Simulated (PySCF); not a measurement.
**C₂H₇O₂PSi: core binding energies at several levels of theory**

Aim: compute the core binding energies of C₂H₇O₂PSi (`P[SiH]1OCCO1`) at several levels, and see how far they spread and what each costs.

The runs use PySCF 2.14.0, with density-fitted response routines of our own; the level of theory stands in each step. All values are computed, except where a source is named. Atoms count from 0, in the outputs and in this text.

## 1. The starting structure

13 atoms, charge 0, multiplicity 1; geometry from: GFN2-xTB. The atoms were then displaced at random by about 0.01 Å, so the start is not that level's minimum.

Bonds of the start (Å): P0–Si1 2.23, Si1–O2 1.65, O2–C3 1.36, C3–C4 1.53, C4–O5 1.40, O5–Si1 1.64, P0–H6 1.37, P0–H7 1.36, Si1–H8 1.47, C3–H9 1.12, C3–H10 1.09, C4–H11 1.10, C4–H12 1.09.

## 2. Geometry optimisation at PBE0-D3(BJ)/def2-SVP

The job: settings as JSON, then the geometry in Å.

```
{"job": {"xc": "PBE0", "basis": "def2-SVP", "d3": "d3bj", "grid": 1, "shake": 0.01, "kind": "geom"}, "charge": 0, "multiplicity": 1}
P      2.551760     0.758110    -0.753010
Si     0.847720    -0.442460     0.031080
O     -0.388560    -0.583220    -1.058300
C     -1.518300    -0.011070    -0.571190
C     -1.346630     0.330030     0.906180
O      0.026090     0.443300     1.142790
H      3.365920     0.530690     0.323200
H      3.074450    -0.252410    -1.501650
H      1.125500    -1.776580     0.571020
H     -2.368540    -0.732590    -0.684800
H     -1.777390     0.880970    -1.146290
H     -1.808120     1.286000     1.189720
H     -1.778080    -0.447660     1.540930
```

On the command line:

```console
> OMP_NUM_THREADS=1 python probes_run.py task.json out
```

This one command runs all jobs of the session in turn.

The log of the run:

```text
step   0  E = -860.90133377  max force = 0.050324
step   1  E = -860.91091855  max force = 0.012963
step   2  E = -860.91166667  max force = 0.002668
step   3  E = -860.91184578  max force = 0.001146
step   4  E = -860.91205470  max force = 0.002874
step   5  E = -860.91217329  max force = 0.003049
step   6  E = -860.91223740  max force = 0.001512
step   7  E = -860.91226514  max force = 0.000449
step   8  E = -860.91227718  max force = 0.000592
step   9  E = -860.91228515  max force = 0.000751
step  10  E = -860.91229291  max force = 0.000719
step  11  E = -860.91229955  max force = 0.000637
step  12  E = -860.91230299  max force = 0.000821
step  13  E = -860.91231452  max force = 0.000849
step  14  E = -860.91232592  max force = 0.000694
step  15  E = -860.91233143  max force = 0.000451
step  16  E = -860.91234579  max force = 0.000917
step  17  E = -860.91235964  max force = 0.001343
step  18  E = -860.91237430  max force = 0.001083
step  19  E = -860.91237915  max force = 0.000414
optimisation converged
```

It took 2 min on 1 thread of Arm Neoverse V1, shared host; peak memory 0.54 GiB.

Along the way:

```tsv
step	energy from step 0 (eV)	largest force component (eV/Å)
0	0.0000	2.5878
1	-0.2608	0.6666
2	-0.2812	0.1372
3	-0.2860	0.0589
4	-0.2917	0.1478
5	-0.2950	0.1568
6	-0.2967	0.0778
7	-0.2975	0.0231
8	-0.2978	0.0304
9	-0.2980	0.0386
10	-0.2982	0.0370
11	-0.2984	0.0328
12	-0.2985	0.0422
13	-0.2988	0.0437
14	-0.2991	0.0357
15	-0.2993	0.0232
16	-0.2997	0.0472
17	-0.3000	0.0691
18	-0.3004	0.0557
19	-0.3006	0.0213
```

Distances of close pairs at the start and the end, largest changes first:

```tsv
bond	before (Å)	after (Å)	change (Å)
P0–H7	1.362	1.430	+0.068
P0–H6	1.369	1.431	+0.062
O2–C3	1.357	1.417	+0.060
Si1–O5	1.642	1.677	+0.035
P0–Si1	2.227	2.250	+0.023
Si1–H8	1.466	1.489	+0.023
Si1–O2	1.654	1.676	+0.022
C3–H9	1.121	1.101	-0.020
```

The next job starts from the end point, and lists it.

```tsv
at the end point	value
point group (found at 0.08 Å tolerance)	C1
rotational constants (GHz, main isotopes)	4.675, 1.567, 1.422
dipole moment (D)	0.88
```

## 3. Core-electron binding energies: SCAN, X2C

The job: settings as JSON, then the geometry in Å.

```
{"job": {"kind": "xps"}, "charge": 0, "multiplicity": 1}
P      2.376554     1.085370    -0.541533
Si     0.803297    -0.394011     0.091230
O     -0.344585    -0.665170    -1.099672
C     -1.482276     0.129542    -0.814641
C     -1.551195     0.289984     0.709225
O     -0.219643     0.354779     1.188838
H      3.013155     1.021982     0.737984
H      3.215073     0.068895    -1.097317
H      1.353511    -1.693990     0.564368
H     -2.381767    -0.363473    -1.214992
H     -1.385038     1.116584    -1.304713
H     -2.090596     1.206327     0.996308
H     -2.071398    -0.571466     1.167519
```

Method: delta-SCF UKS SCAN, pcX-2 on the ionised atom, pcseg-1 elsewhere, spin-free X2C.

The log of the run:

```text
ground state, core basis on atom 0 (P), 169 functions
  cycle   1  E = -863.03834065  |g| = 8.28e-01
  cycle   2  E = -862.69737208  |g| = 1.55e+00
  cycle   3  E = -863.16902108  |g| = 1.04e-01
  cycle   4  E = -863.17106812  |g| = 5.03e-02
  cycle   5  E = -863.17167616  |g| = 1.18e-02
  cycle   6  E = -863.17170826  |g| = 4.59e-03
  cycle   7  E = -863.17171633  |g| = 1.99e-03
  cycle   8  E = -863.17171615  |g| = 4.88e-04
  E(ground) = -863.20754773 Eh
hole in P 1s of atom 0
  cycle   1  E = -783.01310727  |g| = 4.72e+00
  cycle   2  E = -781.23820796  |g| = 2.63e+00
  cycle   3  E = -775.37100889  |g| = 2.98e+00
  cycle   4  E = -784.07485514  |g| = 4.10e-01
  cycle   5  E = -784.10536150  |g| = 3.39e-01
  cycle   6  E = -784.16227751  |g| = 5.79e-02
  cycle   7  E = -784.16307425  |g| = 3.78e-02
  cycle   8  E = -784.16367084  |g| = 5.71e-03
  cycle   9  E = -784.16368270  |g| = 3.05e-03
  cycle  10  E = -784.16368757  |g| = 1.54e-03
  cycle  11  E = -784.16368863  |g| = 4.87e-04
  E(ion) = -784.19953170 Eh   <S^2> = 0.7520   hole on atom = 1.000   binding energy = 2149.918 eV
hole in P 2p of atom 0
  cycle   1  E = -857.75009549  |g| = 1.38e+00
  cycle   2  E = -855.93242867  |g| = 1.81e+00
  cycle   3  E = -857.76048802  |g| = 8.17e-01
  cycle   4  E = -858.11899603  |g| = 1.83e-01
  cycle   5  E = -858.13285799  |g| = 1.35e-01
  cycle   6  E = -858.14017643  |g| = 3.98e-02
  cycle   7  E = -858.14085293  |g| = 1.08e-02
  cycle   8  E = -858.14090914  |g| = 4.17e-03
  cycle   9  E = -858.14091445  |g| = 2.96e-03
  cycle  10  E = -858.14092041  |g| = 7.46e-04
  cycle  11  E = -858.14091984  |g| = 3.35e-04
  E(ion) = -858.18665247 Eh   <S^2> = 0.7535   hole on atom = 1.002   binding energy = 136.626 eV
  2p3/2 = 136.389 eV   2p1/2 = 137.280 eV
ground state, core basis on atom 1 (Si), 169 functions
  cycle   1  E = -863.16558093  |g| = 2.91e-01
  cycle   2  E = -863.16549487  |g| = 6.23e-02
  cycle   3  E = -863.16547305  |g| = 5.48e-02
  cycle   4  E = -863.16634583  |g| = 1.03e-02
  cycle   5  E = -863.16636748  |g| = 3.46e-03
  cycle   6  E = -863.16636741  |g| = 3.38e-04
  E(ground) = -863.19065738 Eh
hole in Si 1s of atom 1
  cycle   1  E = -794.19879349  |g| = 4.35e+00
  cycle   2  E = -793.81212990  |g| = 2.39e+00
  cycle   3  E = -794.45481731  |g| = 1.12e+00
  cycle   4  E = -795.18796416  |g| = 3.68e-01
  cycle   5  E = -795.24870823  |g| = 1.57e-01
  cycle   6  E = -795.25714378  |g| = 6.39e-02
  cycle   7  E = -795.25881533  |g| = 1.53e-02
  cycle   8  E = -795.25899924  |g| = 4.20e-03
  cycle   9  E = -795.25900848  |g| = 1.61e-03
  cycle  10  E = -795.25900918  |g| = 9.59e-04
  cycle  11  E = -795.25900985  |g| = 3.21e-04
  E(ion) = -795.29049271 Eh   <S^2> = 0.7522   hole on atom = 1.000   binding energy = 1847.658 eV
hole in Si 2p of atom 1
  cycle   1  E = -858.86116542  |g| = 1.24e+00
  cycle   2  E = -858.40935774  |g| = 1.37e+00
  cycle   3  E = -859.07981050  |g| = 4.21e-01
  cycle   4  E = -859.18065817  |g| = 1.34e-01
  cycle   5  E = -859.18575102  |g| = 7.79e-02
  cycle   6  E = -859.18846114  |g| = 1.50e-02
  cycle   7  E = -859.18857582  |g| = 5.21e-03
  cycle   8  E = -859.18859520  |g| = 1.41e-03
  cycle   9  E = -859.18859604  |g| = 6.09e-04
  cycle  10  E = -859.18859561  |g| = 3.66e-04
  E(ion) = -859.22381532 Eh   <S^2> = 0.7515   hole on atom = 1.003   binding energy = 107.943 eV
  2p3/2 = 107.678 eV   2p1/2 = 108.305 eV
ground state, core basis on atom 2 (O), 158 functions
  cycle   1  E = -863.09127284  |g| = 9.96e-02
  cycle   2  E = -863.09062321  |g| = 7.13e-02
  cycle   3  E = -863.09089862  |g| = 6.32e-02
  cycle   4  E = -863.09161563  |g| = 8.19e-03
  cycle   5  E = -863.09163863  |g| = 1.18e-03
  cycle   6  E = -863.09163686  |g| = 4.12e-04
  E(ground) = -863.15538613 Eh
hole in O 1s of atom 2
  cycle   1  E = -842.48423391  |g| = 2.23e+00
  cycle   2  E = -841.24266212  |g| = 2.48e+00
  cycle   3  E = -843.10110292  |g| = 6.68e-01
  cycle   4  E = -843.25785135  |g| = 3.57e-01
  cycle   5  E = -843.30775839  |g| = 1.60e-01
  cycle   6  E = -843.31634075  |g| = 5.11e-02
  cycle   7  E = -843.31743422  |g| = 8.38e-03
  cycle   8  E = -843.31747377  |g| = 3.91e-03
  cycle   9  E = -843.31748329  |g| = 1.27e-03
  cycle  10  E = -843.31748362  |g| = 3.99e-04
  E(ion) = -843.38146504 Eh   <S^2> = 0.7622   hole on atom = 1.000   binding energy = 538.076 eV
ground state, core basis on atom 3 (C), 158 functions
  cycle   1  E = -863.06090979  |g| = 9.71e-02
  cycle   2  E = -863.05770204  |g| = 1.53e-01
  cycle   3  E = -863.06196493  |g| = 2.14e-02
  cycle   4  E = -863.06203966  |g| = 9.44e-03
  cycle   5  E = -863.06205612  |g| = 1.61e-03
  cycle   6  E = -863.06205692  |g| = 3.68e-04
  E(ground) = -863.12738723 Eh
hole in C 1s of atom 3
  cycle   1  E = -851.75533382  |g| = 1.51e+00
  cycle   2  E = -848.79886923  |g| = 2.58e+00
  cycle   3  E = -851.87840685  |g| = 9.49e-01
  cycle   4  E = -852.22236637  |g| = 4.93e-01
  cycle   5  E = -852.30726400  |g| = 1.39e-01
  cycle   6  E = -852.31349739  |g| = 5.06e-02
  cycle   7  E = -852.31502468  |g| = 1.45e-02
  cycle   8  E = -852.31511517  |g| = 8.82e-03
  cycle   9  E = -852.31514748  |g| = 2.87e-03
  cycle  10  E = -852.31515552  |g| = 1.32e-03
  cycle  11  E = -852.31515634  |g| = 6.06e-04
  cycle  12  E = -852.31515540  |g| = 2.13e-04
  E(ion) = -852.37961795 Eh   <S^2> = 0.7728   hole on atom = 1.000   binding energy = 292.462 eV
```

Run time: 36 s. Hardware: 1 thread of Arm Neoverse V1, shared host; peak memory 0.61 GiB.

Binding energies by hole, beside the orbital energy of the ground state; the difference holds orbital relaxation and, for a density functional, its self-interaction error:

```tsv
hole	stands for	environment	ΔSCF (eV; 2p as the shell's mean)	−ε (eV)	⟨S²⟩
P1s on P0	P0	phosphorus bonded to Si, 2 H	2149.92	2092.7	0.752
P2p on P0	P0	phosphorus bonded to Si, 2 H	136.69	125.7	0.754
Si1s on Si1	Si1	silicon bonded to 2 O, P, H, in a 5-membered ring	1847.66	1794.5	0.752
Si2p on Si1	Si1	silicon bonded to 2 O, P, H, in a 5-membered ring	107.89	97.2	0.752
O1s on O2	O2, O5	oxygen bonded to C, Si, in a 5-membered ring	538.08	516.8	0.762
C1s on C3	C3, C4	sp3 CH2 bonded to O	292.46	275.3	0.773
```

Each hole run stands for the others of its class of like atoms.

With the spin-orbit splitting: P0 2p3/2 136.39, 2p1/2 137.28 eV; Si1 2p3/2 107.68, 2p1/2 108.31 eV. The table gives each 2p level as the mean over the whole 2p shell (two parts 2p3/2, one part 2p1/2), which differs a little from the single hole in the log.

## 4. Core-electron binding energies: B3LYP, X2C

The job, as its differences from that of step 3:

```diff
@@ -1,2 +1,2 @@
-{"job": {"kind": "xps"}, "charge": 0, "multiplicity": 1}
+{"job": {"kind": "xps", "xc": "B3LYP"}, "charge": 0, "multiplicity": 1}
 P      2.376554     1.085370    -0.541533
```

Level: delta-SCF UKS B3LYP, pcX-2 on the ionised atom, pcseg-1 elsewhere, spin-free X2C.

The log of the run:

```text
ground state, core basis on atom 0 (P), 169 functions
  cycle   1  E = -863.14155082  |g| = 8.64e-01
  cycle   2  E = -862.86365722  |g| = 1.48e+00
  cycle   3  E = -863.28238810  |g| = 7.07e-02
  cycle   4  E = -863.28331040  |g| = 3.41e-02
  cycle   5  E = -863.28360575  |g| = 7.11e-03
  cycle   6  E = -863.28361819  |g| = 2.08e-03
  cycle   7  E = -863.28361842  |g| = 6.53e-04
  cycle   8  E = -863.28361941  |g| = 1.55e-04
  E(ground) = -863.28289801 Eh
hole in P 1s of atom 0
  cycle   1  E = -783.19516669  |g| = 4.76e+00
  cycle   2  E = -782.20646666  |g| = 2.49e+00
  cycle   3  E = -780.19570502  |g| = 2.01e+00
  cycle   4  E = -784.24843531  |g| = 4.31e-01
  cycle   5  E = -784.30708438  |g| = 2.40e-01
  cycle   6  E = -784.33490954  |g| = 8.92e-02
  cycle   7  E = -784.33768877  |g| = 4.89e-02
  cycle   8  E = -784.33858446  |g| = 1.41e-02
  cycle   9  E = -784.33866582  |g| = 4.61e-03
  cycle  10  E = -784.33867491  |g| = 1.35e-03
  cycle  11  E = -784.33867493  |g| = 2.22e-04
  E(ion) = -784.33791627 Eh   <S^2> = 0.7518   hole on atom = 1.000   binding energy = 2148.202 eV
hole in P 2p of atom 0
  cycle   1  E = -857.88654368  |g| = 1.37e+00
  cycle   2  E = -857.62511682  |g| = 1.27e+00
  cycle   3  E = -858.19360907  |g| = 3.82e-01
  cycle   4  E = -858.25891404  |g| = 1.60e-01
  cycle   5  E = -858.26664763  |g| = 5.96e-02
  cycle   6  E = -858.26834690  |g| = 1.17e-02
  cycle   7  E = -858.26841044  |g| = 3.36e-03
  cycle   8  E = -858.26841460  |g| = 1.68e-03
  cycle   9  E = -858.26841628  |g| = 4.98e-04
  E(ion) = -858.26766781 Eh   <S^2> = 0.7524   hole on atom = 1.002   binding energy = 136.471 eV
  2p3/2 = 136.235 eV   2p1/2 = 137.119 eV
ground state, core basis on atom 1 (Si), 169 functions
  cycle   1  E = -863.26857291  |g| = 1.69e-01
  cycle   2  E = -863.26872214  |g| = 4.86e-02
  cycle   3  E = -863.26889540  |g| = 2.76e-02
  cycle   4  E = -863.26905292  |g| = 4.25e-03
  cycle   5  E = -863.26905696  |g| = 5.62e-04
  cycle   6  E = -863.26905988  |g| = 1.60e-04
  E(ground) = -863.26863234 Eh
hole in Si 1s of atom 1
  cycle   1  E = -794.33891968  |g| = 4.39e+00
  cycle   2  E = -794.31562566  |g| = 2.22e+00
  cycle   3  E = -794.93006528  |g| = 9.23e-01
  cycle   4  E = -795.36630007  |g| = 3.29e-01
  cycle   5  E = -795.41091951  |g| = 1.31e-01
  cycle   6  E = -795.41778640  |g| = 2.63e-02
  cycle   7  E = -795.41812652  |g| = 5.98e-03
  cycle   8  E = -795.41815043  |g| = 1.18e-03
  cycle   9  E = -795.41815022  |g| = 3.52e-04
  E(ion) = -795.41768346 Eh   <S^2> = 0.7518   hole on atom = 1.000   binding energy = 1846.318 eV
hole in Si 2p of atom 1
  cycle   1  E = -858.97127304  |g| = 1.24e+00
  cycle   2  E = -858.75631773  |g| = 1.20e+00
  cycle   3  E = -859.24464334  |g| = 3.23e-01
  cycle   4  E = -859.29857206  |g| = 1.05e-01
  cycle   5  E = -859.30154256  |g| = 5.50e-02
  cycle   6  E = -859.30295520  |g| = 6.08e-03
  cycle   7  E = -859.30297773  |g| = 1.42e-03
  cycle   8  E = -859.30297952  |g| = 3.82e-04
  E(ion) = -859.30254007 Eh   <S^2> = 0.7518   hole on atom = 1.002   binding energy = 107.923 eV
  2p3/2 = 107.664 eV   2p1/2 = 108.286 eV
ground state, core basis on atom 2 (O), 158 functions
  cycle   1  E = -863.22058985  |g| = 7.03e-02
  cycle   2  E = -863.22035427  |g| = 4.85e-02
  cycle   3  E = -863.22056317  |g| = 3.70e-02
  cycle   4  E = -863.22080021  |g| = 4.96e-03
  cycle   5  E = -863.22080710  |g| = 4.79e-04
  E(ground) = -863.22033707 Eh
hole in O 1s of atom 2
  cycle   1  E = -842.62905084  |g| = 2.24e+00
  cycle   2  E = -842.16270856  |g| = 2.24e+00
  cycle   3  E = -843.41088575  |g| = 3.66e-01
  cycle   4  E = -843.43778301  |g| = 2.10e-01
  cycle   5  E = -843.45491481  |g| = 5.48e-02
  cycle   6  E = -843.45592208  |g| = 1.29e-02
  cycle   7  E = -843.45601233  |g| = 2.27e-03
  cycle   8  E = -843.45601480  |g| = 6.22e-04
  cycle   9  E = -843.45601543  |g| = 2.42e-04
  E(ion) = -843.45584214 Eh   <S^2> = 0.7571   hole on atom = 1.000   binding energy = 537.819 eV
ground state, core basis on atom 3 (C), 158 functions
  cycle   1  E = -863.19124908  |g| = 7.11e-02
  cycle   2  E = -863.19008890  |g| = 9.94e-02
  cycle   3  E = -863.19183077  |g| = 1.40e-02
  cycle   4  E = -863.19185960  |g| = 6.33e-03
  cycle   5  E = -863.19186758  |g| = 9.06e-04
  cycle   6  E = -863.19186740  |g| = 2.69e-04
  E(ground) = -863.19121638 Eh
hole in C 1s of atom 3
  cycle   1  E = -851.88914940  |g| = 1.51e+00
  cycle   2  E = -849.13379406  |g| = 2.52e+00
  cycle   3  E = -852.09556824  |g| = 8.49e-01
  cycle   4  E = -852.37317495  |g| = 4.28e-01
  cycle   5  E = -852.43794884  |g| = 1.07e-01
  cycle   6  E = -852.44202759  |g| = 3.38e-02
  cycle   7  E = -852.44271044  |g| = 8.47e-03
  cycle   8  E = -852.44274250  |g| = 4.12e-03
  cycle   9  E = -852.44274995  |g| = 1.19e-03
  cycle  10  E = -852.44275120  |g| = 5.05e-04
  cycle  11  E = -852.44275123  |g| = 2.03e-04
  E(ion) = -852.44217862 Eh   <S^2> = 0.7613   hole on atom = 1.000   binding energy = 292.496 eV
```

Run time: 47 s. Hardware: 1 thread of Arm Neoverse V1, shared host; peak memory 0.67 GiB.

The holes in one table. −ε is the ground-state orbital energy:

```tsv
hole	stands for	environment	ΔSCF (eV; 2p as the shell's mean)	−ε (eV)	⟨S²⟩
P1s on P0	P0	phosphorus bonded to Si, 2 H	2148.20	2102.2	0.752
P2p on P0	P0	phosphorus bonded to Si, 2 H	136.53	128.0	0.752
Si1s on Si1	Si1	silicon bonded to 2 O, P, H, in a 5-membered ring	1846.32	1804.1	0.752
Si2p on Si1	Si1	silicon bonded to 2 O, P, H, in a 5-membered ring	107.87	99.8	0.752
O1s on O2	O2, O5	oxygen bonded to C, Si, in a 5-membered ring	537.82	520.9	0.757
C1s on C3	C3, C4	sp3 CH2 bonded to O	292.50	278.7	0.761
```

Each hole run stands for the others of its class of like atoms.

With the spin-orbit splitting: P0 2p3/2 136.23, 2p1/2 137.12 eV; Si1 2p3/2 107.66, 2p1/2 108.29 eV. The table gives each 2p level as the mean over the whole 2p shell (two parts 2p3/2, one part 2p1/2), which differs a little from the single hole in the log.

[end of part 1 of 4]
